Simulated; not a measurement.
# ZrBr: the cost of one run

Computed with an electronic-structure code (DFT PBE, scalar-relativistic, plane waves, PAW, unless a step's input says otherwise).

### Step 1. The system as given

The structure is trigonal, space group R-3m (No. 166). Conventional cell: a = 3.503 Å, b = 3.503 Å, c = 28.071 Å, α = 90.00°, β = 90.00°, γ = 120.00°. Zr (site symmetry 3m) has 3 Br at 2.74 Å and 3 Zr at 3.13 Å as nearest neighbours. Br (site symmetry 3m) has 3 Zr at 2.74 Å as nearest neighbours.

Structure file:

```
Zr Br
1.0
     1.75155    1.01126    9.35700
    -1.75155    1.01126    9.35700
     0.00000   -2.02252    9.35700
Zr Br
2 2
Cartesian
  0.0000 0.0000 5.8725
  0.0000 0.0000 22.1985
  0.0000 0.0000 10.9954
  0.0000 0.0000 17.0756
```

This is candidate A: structure reported for this formula (R-3m, No. 166).

(A quick probe on a coarse mesh, which set the mesh and smearing, is not shown.)

### Step 3. Rough relaxation on the coarse mesh (candidate A)

input.yaml reads:

```yaml
crystal:
  lattice:
    - [1.7515513874, 1.011258665, 9.357]
    - [-1.7515513874, 1.011258665, 9.357]
    - [0.0, -2.02251733, 9.357]
  atoms:
    - { symbol: Zr, position: [0.2092, 0.2092, 0.2092] }
    - { symbol: Zr, position: [0.7908, 0.7908, 0.7908] }
    - { symbol: Br, position: [0.3917, 0.3917, 0.3917] }
    - { symbol: Br, position: [0.6083, 0.6083, 0.6083] }
basis:
  ecutwfc: 420
kpoints:
  mp_grid: { grid: [6, 6, 6] }
hamiltonian:
  xc: pbe
scf:
  occupations: { method: gaussian, width: 0.1 }
  lower_state_search: "off"
output:
  forces: true
  stress: true
  eigenvalues: true
relax:
  adjacent_minimum: "off"
  f_tol: 0.04
  max_steps: 70
  cell: { stress_tol: 0.4 }
```

Command:

```bash
$ dft run input.yaml --threads 1 --pin off --max-ram 2560MiB --backend cpu --events-out ev --progress --plain --runs-dir out
```

Q: Estimate wall time and peak memory on 1 thread of Arm Neoverse V2, shared host.

About 31 s, with a peak of 0.37 GiB.
